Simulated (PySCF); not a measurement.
# C2H6Cd (dimethylcadmium): levels of theory compared

Wanted: a comparison of 6 runs (HF/3-21G, HF/def2-SVP, TPSS/3-21G, PBE0/def2-SVP, r2SCAN/def2-SVP, CCSD(T)/def2-SVPD) of C2H6Cd (dimethylcadmium). 

The results are computed with PySCF 2.14.0.

**1. Starting point**

The species is C2H6Cd (9 atoms), meant as a singlet with charge 0. SMILES: `[CH3][Cd][CH3]`. The coordinates come from a PBE0-D4/def2-TZVP relaxation.

Bond lengths: C1–Cd2 2.113 Å, Cd2–C3 2.113 Å, C1–H4 1.092 Å, C1–H5 1.092 Å, C1–H6 1.092 Å, C3–H7 1.092 Å, C3–H8 1.092 Å, C3–H9 1.092 Å. Some angles: C1–Cd2–C3 180.0°, Cd2–C1–H4 110.6°, Cd2–C1–H5 110.6°, Cd2–C1–H6 110.6°, Cd2–C3–H7 110.6°, Cd2–C3–H8 110.6°, Cd2–C3–H9 110.6°, H4–C1–H5 108.3°, H4–C1–H6 108.3°, H5–C1–H6 108.3°.

**2. Energy and forces at HF/3-21G (run 1)**

Contents of geometry.xyz:

```xyz
9

C     -1.073300     1.398600    -1.165600
Cd     0.000000     0.000000     0.000000
C      1.073300    -1.398600     1.165600
H     -1.960900     0.935500    -1.601600
H     -0.451400     1.779800    -1.978200
H     -1.393600     2.244300    -0.553500
H      0.598900    -2.381200     1.121000
H      2.098300    -1.496100     0.802100
H      1.108700    -1.082200     2.210200
```

Contents of run.py:

```python
from pyscf import gto, scf

mol = gto.M(
    atom='geometry.xyz',
    max_memory=1860,
    basis='3-21g',
    verbose=4,
)

myscf = scf.RHF(mol)
myscf.conv_tol = 1e-10
myscf.kernel()
if not myscf.converged:
    myscf = myscf.newton().run(myscf.mo_coeff, myscf.mo_occ)

energy = myscf.e_tot
print('E = %.10f Eh' % energy)
grad = myscf.nuc_grad_method().kernel()
myscf.analyze()
```

Run with:

```bash
$ OMP_NUM_THREADS=1 python run.py
```

Output:

```text
PySCF version 2.14.0

[... 83 lines left out ...]
MO #1   energy= -949.643640706695  occ= 2
[... 12 lines left out ...]
MO #14  energy= -16.0923155198648  occ= 2
[... 12 lines left out ...]
MO #27  energy= -0.754324523856397 occ= 2
[... 12 lines left out ...]
MO #40  energy= 0.286786170829583  occ= 0
[... 12 lines left out ...]
MO #53  energy= 1.15696580114681   occ= 0
[... 12 lines left out ...]
MO #66  energy= 2.24387349775139   occ= 0
[... 78 lines left out ...]
Dipole moment(X, Y, Z, Debye):  0.00025,  0.00009, -0.00019
```

Wall time 3.9 s (1 thread of Intel Xeon at 2.70GHz, shared host); peak memory 0.14 GiB.

**3. Energy and gradient at HF/def2-SVP (core potential) (run 2)**

Contents of input.py:

```python
import pyscf.grad
from pyscf import gto

molecule = gto.M(
    atom='''
C       -1.073300       1.398600      -1.165600
Cd       0.000000       0.000000       0.000000
C        1.073300      -1.398600       1.165600
H       -1.960900       0.935500      -1.601600
H       -0.451400       1.779800      -1.978200
H       -1.393600       2.244300      -0.553500
H        0.598900      -2.381200       1.121000
H        2.098300      -1.496100       0.802100
H        1.108700      -1.082200       2.210200
''',
    max_memory=1860,
    verbose=4,
    basis='def2-svp',
    ecp={'Cd': 'def2-svp'},
)

calc0 = molecule.RHF()
calc0.conv_tol = 1e-10
calc0.kernel()
if not calc0.converged:
    calc0 = calc0.newton().run(calc0.mo_coeff, calc0.mo_occ)

e_final = calc0.e_tot
print('E(%s) = %.9f' % ('HF', e_final))
grad = calc0.Gradients().kernel()
calc0.analyze()
```

Run with:

```bash
$ OMP_NUM_THREADS=1 python input.py
```

Output:

```text
PySCF version 2.14.0

[... 88 lines left out ...]
MO #4   energy= -3.17904034718661  occ= 2
[... 16 lines left out ...]
MO #21  energy= 0.0808119817562648 occ= 0
[... 16 lines left out ...]
MO #38  energy= 0.685582244672998  occ= 0
[... 16 lines left out ...]
MO #55  energy= 1.58850799172601   occ= 0
[... 16 lines left out ...]
MO #72  energy= 2.77358248083144   occ= 0
[... 16 lines left out ...]
MO #89  energy= 57.2987353372976   occ= 0
[... 101 lines left out ...]
Dipole moment(X, Y, Z, Debye):  0.00022,  0.00007, -0.00016
```

It took 7.5 s on 1 thread of Intel Xeon at 2.70GHz, shared host; peak memory 0.18 GiB.

Runs 3 to 5 aren't shown in full; the table further down has their settings and results.

**4. A single-point energy at CCSD(T)/def2-SVPD (core potential) (run 6)**

Contents of job.py:

```python
from pyscf import gto, scf, cc

molecule = gto.Mole()
molecule.atom = [
    ('C', (-1.073300, 1.398600, -1.165600)),
    ('Cd', (0.000000, 0.000000, -0.000000)),
    ('C', (1.073300, -1.398600, 1.165600)),
    ('H', (-1.960900, 0.935500, -1.601600)),
    ('H', (-0.451400, 1.779800, -1.978200)),
    ('H', (-1.393600, 2.244300, -0.553500)),
    ('H', (0.598900, -2.381200, 1.121000)),
    ('H', (2.098300, -1.496100, 0.802100)),
    ('H', (1.108700, -1.082200, 2.210200)),
]
molecule.spin = 0
molecule.charge = 0
molecule.verbose = 4
molecule.basis = 'def2-svpd'
molecule.ecp = {'Cd': 'def2-svp'}
molecule.max_memory = 1860
molecule.build()

mf = scf.RHF(molecule)
mf.conv_tol = 1e-10
mf.kernel()
if not mf.converged:
    mf = mf.newton().run(mf.mo_coeff, mf.mo_occ)

mycc = cc.CCSD(mf, frozen=2)
mycc.kernel()
e_t = mycc.ccsd_t()
e_tot = mycc.e_tot + e_t
print('E(%s) = %.9f' % ('CCSD(T)', e_tot))
dip = mf.dip_moment()
pop, q = mf.mulliken_pop()
```

Run with:

```bash
$ OMP_NUM_THREADS=1 python job.py
```

Output:

```text
PySCF version 2.14.0

[... 63 lines left out ...]
converged SCF energy = -245.96714085291
[... 12 lines left out ...]
Init t2, MP2 energy = -246.689697320574  E_corr(MP2) -0.722556467663562
[... 12 lines left out ...]
CCSD converged
[... 3 lines left out ...]
Dipole moment(X, Y, Z, Debye):  0.00021,  0.00007, -0.00016
[... 132 lines left out ...]
charge of    8H =     -0.03766
```

It took 3.4 min on 1 thread of Intel Xeon at 2.70GHz, shared host; peak memory 1.9 GiB.

**5. Overview of the runs**

```csv
run,level,core potential,integration grid,energy (Eh),dipole moment (D) of the reference,HOMO energy (eV),LUMO energy (eV),wall time
1,HF/3-21G,–,–,-5518.581295,0.00,-9.05,1.85,3.9 s
2,HF/def2-SVP (core potential),def2-svp,–,-245.964208,0.00,-9.33,2.20,7.5 s
3,TPSS/3-21G,–,5,-5521.427906,0.00,-5.36,-0.30,40 s
4,PBE0/def2-SVP (core potential),def2-svp,5,-247.359079,0.00,-6.79,0.03,35 s
5,r2SCAN/def2-SVP (core potential),def2-svp,5,-247.469736,0.00,-5.90,-0.28,52 s
6,CCSD(T)/def2-SVPD (core potential),def2-svp,–,-246.725595,0.00,-9.36,2.05,3.4 min
```

**6. Summary of results**

| quantity | value |
| --- | --- |
| run 6: total energy | -246.72560 Eh |
| run 6: dipole moment (Hartree–Fock density) | 0.00 D |
| run 6: HOMO energy (Hartree–Fock orbitals) | -9.36 eV |
| run 6: LUMO energy (Hartree–Fock orbitals) | 2.05 eV |
| run 6: HOMO–LUMO gap (Hartree–Fock orbitals) | 11.41 eV |
| run 6: correlation energy (2 core orbitals frozen) | -758.5 mEh |
| run 6: (T) correction | -21.78 mEh |
| run 6: T1 diagnostic | 0.012 |

Over runs 1, 2, 3, 4, 5 the HOMO–LUMO gap runs from 5.06 eV (TPSS/3-21G) to 11.53 eV (HF/def2-SVP). The two ends differ in method and basis and core potential. Totals of different functionals can't be ranked against each other. Some runs of one species differ in core potentials or relativity; totals across that change don't compare. In runs 1, 3 relativity is left out where basis or elements ask for it. All runs together took 5.7 min, the longest 3.4 min.
